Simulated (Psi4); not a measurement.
**HF/aug-cc-pV(T+d)Z (density fitting) run of CH4BeO (BeMe(OH))**

What is the energy change on altering one bond length of CH4BeO (BeMe(OH)) at HF/aug-cc-pV(T+d)Z (density fitting)? 

Program for the calculation: Psi4 1.11.

1 further run of the same task is left out (set aside as unsound or not needed).

## (1) The structure to begin with

CH4BeO has 7 atoms, charge 0, and is taken as a singlet. SMILES: `[CH3][Be][OH]`. The shape comes from GFN2-xTB, which is rough for such elements, and wasn't checked as a minimum.

Bond lengths: Be1–C2 1.729 Å, Be1–O6 1.373 Å, C2–H3 1.088 Å, C2–H4 1.087 Å, C2–H5 1.087 Å, O6–H7 0.941 Å. Angles: C2–Be1–O6 175.7°, Be1–C2–H3 113.0°, Be1–C2–H4 112.4°, Be1–C2–H5 115.5°, Be1–O6–H7 170.7°, H3–C2–H4 105.0°, H3–C2–H5 105.0°, H4–C2–H5 105.1°.

## (2) The response to a field at HF/aug-cc-pV(T+d)Z (density fitting)

calc.in reads:

```
memory 1600 MB

molecule m {
  0 1
  Be
  C 1 R2
  H 2 R3 1 A3
  H 2 R4 3 A4 1 D4
  H 2 R5 4 A5 3 D5
  O 1 R6 4 A6 2 D6
  H 6 R7 4 A7 2 D7

  R2 = 1.729129
  R3 = 1.087673
  A3 = 112.97295
  R4 = 1.087114
  A4 = 104.99244
  D4 = 122.87406
  R5 = 1.086822
  A5 = 105.07017
  D5 = -110.41227
  R6 = 1.373319
  A6 = 151.89134
  D6 = 173.00053
  R7 = 0.940929
  A7 = 167.82618
  D7 = 144.64723
}

set basis aug-cc-pV(T+d)Z
set scf_type df

E = properties('hf', properties=['dipole_polarizabilities'])
```

Run with:

```sh
psi4 -i calc.in -o calc.out -n 1
```

calc.out:

```text
[...]
  Running in c1 symmetry.
[...]
  Nuclear repulsion =   50.224541426276851
[...]
  Multiplicity = 1
[...]
  Nalpha       = 11
  Nbeta        = 11
[...]
    Number of basis functions: 230
[...]
   @DF-RHF iter   1:  -129.58691438917259   -1.08692e+00   3.20541e-03 ADIIS/DIIS
[...]
   @DF-RHF iter   7:  -129.81672610152418   -5.55642e-07   5.24713e-07 DIIS
[...]
    Orbital Energies [Eh]
    ---------------------
    Doubly Occupied:
       1A    -20.537322     2A    -11.174369     3A     -4.638208
       4A     -1.311340     5A     -0.904226     6A     -0.727234
       7A     -0.523541     8A     -0.523113     9A     -0.503992
      10A     -0.503278    11A     -0.427676
[...]
  @DF-RHF Final Energy:  -129.81672610152418
   => Energetics <=
    Nuclear Repulsion Energy =             50.2245414262768506
    One-Electron Energy =                -276.5339392946665384
    Two-Electron Energy =                  96.4926717668654987
    Total Energy =                       -129.8167261015241820
[...]
 Multipole Moments:
 ------------------------------------------------------------------------------------
     Multipole            Electronic (a.u.)      Nuclear  (a.u.)        Total (a.u.)
 ------------------------------------------------------------------------------------
 L = 1.  Multiply by 2.5417464519 to convert [e a0] to [Debye]
 Dipole X            :          0.0753218           -0.0078594            0.0674625
 Dipole Y            :          0.0605488           -0.1458424           -0.0852936
 Dipole Z            :         -4.1909464            3.7187823           -0.4721641
 Magnitude           :                                                    0.4845257
[...]
```

It took 9.9 s on 1 thread of Intel Xeon Platinum 8259CL at 2.50GHz (Skylake/Cascade Lake), shared host; peak memory 0.45 GiB.

## (3) The distorted shape at the same level

ch4beo.xyz reads:

```xyz
7
CH4BeO
Be    -0.204719     0.060323     0.264060
C     -0.276949     0.192843     1.986590
H      0.703471     0.159733     2.456390
H     -0.834869    -0.621247     2.442440
H     -0.739519     1.099953     2.366540
O     -0.117459    -0.143587    -1.091230
H      0.279410    -0.294690    -2.924590
```

run.py reads:

```python
import psi4

psi4.set_memory(1600000000)
psi4.set_num_threads(1)
psi4.core.set_output_file('psi4.out', False)

with open('ch4beo.xyz') as f:
    atoms = ''.join(f.readlines()[2:])
molecule = psi4.geometry('0 1\n' + atoms + '')

options = {'basis': 'aug-cc-pV(T+d)Z', 'scf_type': 'df'}
psi4.set_options(options)

energy_value, wavefunction = psi4.properties("scf", properties=['dipole_polarizabilities'], molecule=molecule, return_wfn=True)
print(f'total energy {energy_value:.8f} hartree = {energy_value * 27.211386:.5f} eV')
for k, v in sorted(psi4.core.scalar_variables().items()):
    print(f'{k:45s} {v:18.10f}')
```

Run with:

```sh
python run.py
```

psi4.out:

```text
[...]
  Running in c1 symmetry.
[...]
  Nuclear repulsion =   47.503558651227614
[...]
  Multiplicity = 1
[...]
  Nalpha       = 11
  Nbeta        = 11
[...]
    Number of basis functions: 230
[...]
   @DF-RHF iter   1:  -129.21359154847713   -1.09400e+00   3.69988e-03 ADIIS/DIIS
[...]
   @DF-RHF iter  11:  -129.57836756043258   -3.17121e-07   1.12161e-07 DIIS
[...]
    Orbital Energies [Eh]
    ---------------------
    Doubly Occupied:
       1A    -20.544099     2A    -11.164717     3A     -4.623580
       4A     -1.212845     5A     -0.894696     6A     -0.512369
       7A     -0.511909     8A     -0.504707     9A     -0.468830
      10A     -0.463153    11A     -0.416347
[...]
  @DF-RHF Final Energy:  -129.57836756043258
   => Energetics <=
    Nuclear Repulsion Energy =             47.5035586512276140
    One-Electron Energy =                -271.5292925030589686
    Two-Electron Energy =                  94.4473662913987653
    Total Energy =                       -129.5783675604325822
[...]
 Multipole Moments:
 ------------------------------------------------------------------------------------
     Multipole            Electronic (a.u.)      Nuclear  (a.u.)        Total (a.u.)
 ------------------------------------------------------------------------------------
 L = 1.  Multiply by 2.5417464519 to convert [e a0] to [Debye]
 Dipole X            :          0.0974749            0.1618775            0.2593523
 Dipole Y            :         -0.2539268            0.2019903           -0.0519366
 Dipole Z            :         -4.1897719            2.9156179           -1.2741541
 Magnitude           :                                                    1.3013184
[...]
```

Standard output:

```text
total energy -129.57836756 hartree = -3526.00698 eV
CURRENT ENERGY                                   -129.5783675604
CURRENT REFERENCE ENERGY                         -129.5783675604
DD SOLVATION ENERGY                                 0.0000000000
DIPOLE POLARIZABILITY XX                           31.4054878396
DIPOLE POLARIZABILITY XY                           -0.5816257381
DIPOLE POLARIZABILITY XZ                           -6.8271163928
DIPOLE POLARIZABILITY YX                           -0.5816258088
DIPOLE POLARIZABILITY YY                           30.4017520174
DIPOLE POLARIZABILITY YZ                            3.4956569494
DIPOLE POLARIZABILITY ZX                           -6.8271153961
DIPOLE POLARIZABILITY ZY                            3.4956556094
DIPOLE POLARIZABILITY ZZ                           70.7162930395
HF KINETIC ENERGY                                 129.1364237651
HF POTENTIAL ENERGY                              -258.7147913255
HF TOTAL ENERGY                                  -129.5783675604
HF VIRIAL RATIO                                     2.0034223016
NUCLEAR REPULSION ENERGY                           47.5035586512
ONE-ELECTRON ENERGY                              -271.5292925031
PCM POLARIZATION ENERGY                             0.0000000000
PE ENERGY                                           0.0000000000
SCF ITERATION ENERGY                             -129.5783675604
SCF ITERATIONS                                     11.0000000000
SCF TOTAL ENERGY                                 -129.5783675604
TWO-ELECTRON ENERGY                                94.4473662914
```

Run time: 11 s. Hardware: 1 thread of Intel Xeon Platinum 8259CL at 2.50GHz (Skylake/Cascade Lake), shared host; peak memory 0.45 GiB.

## (4) Results

Level: HF/aug-cc-pV(T+d)Z (density fitting).

```
                                                         quantity          value
                                        first shape: total energy  -129.81673 Eh
                                       first shape: dipole moment         1.23 D
                                         first shape: HOMO energy      -11.64 eV
                                         first shape: LUMO energy        0.48 eV
                                       first shape: HOMO–LUMO gap       12.12 eV
                          first shape: mean static polarisability     30.0 bohr³
                                    distorted shape: total energy  -129.57837 Eh
                                   distorted shape: dipole moment         3.31 D
                                     distorted shape: HOMO energy      -11.33 eV
                                     distorted shape: LUMO energy       -1.69 eV
                                   distorted shape: HOMO–LUMO gap        9.64 eV
                      distorted shape: mean static polarisability     44.2 bohr³
energy change with the O6–H7 bond stretched from 0.941 to 1.882 Å       6.486 eV
```

**Reading.** One bond (distorted shape) is far stretched, which a spin-restricted single reference describes badly; a broken-symmetry solution may lie lower. With the O6–H7 bond stretched from 0.941 to 1.882 Å the energy rises by 6.49 eV (150 kcal/mol). The first shape isn't relaxed at this level, so the change isn't measured from a minimum. A restricted reference can't describe the breaking bond well at this length.
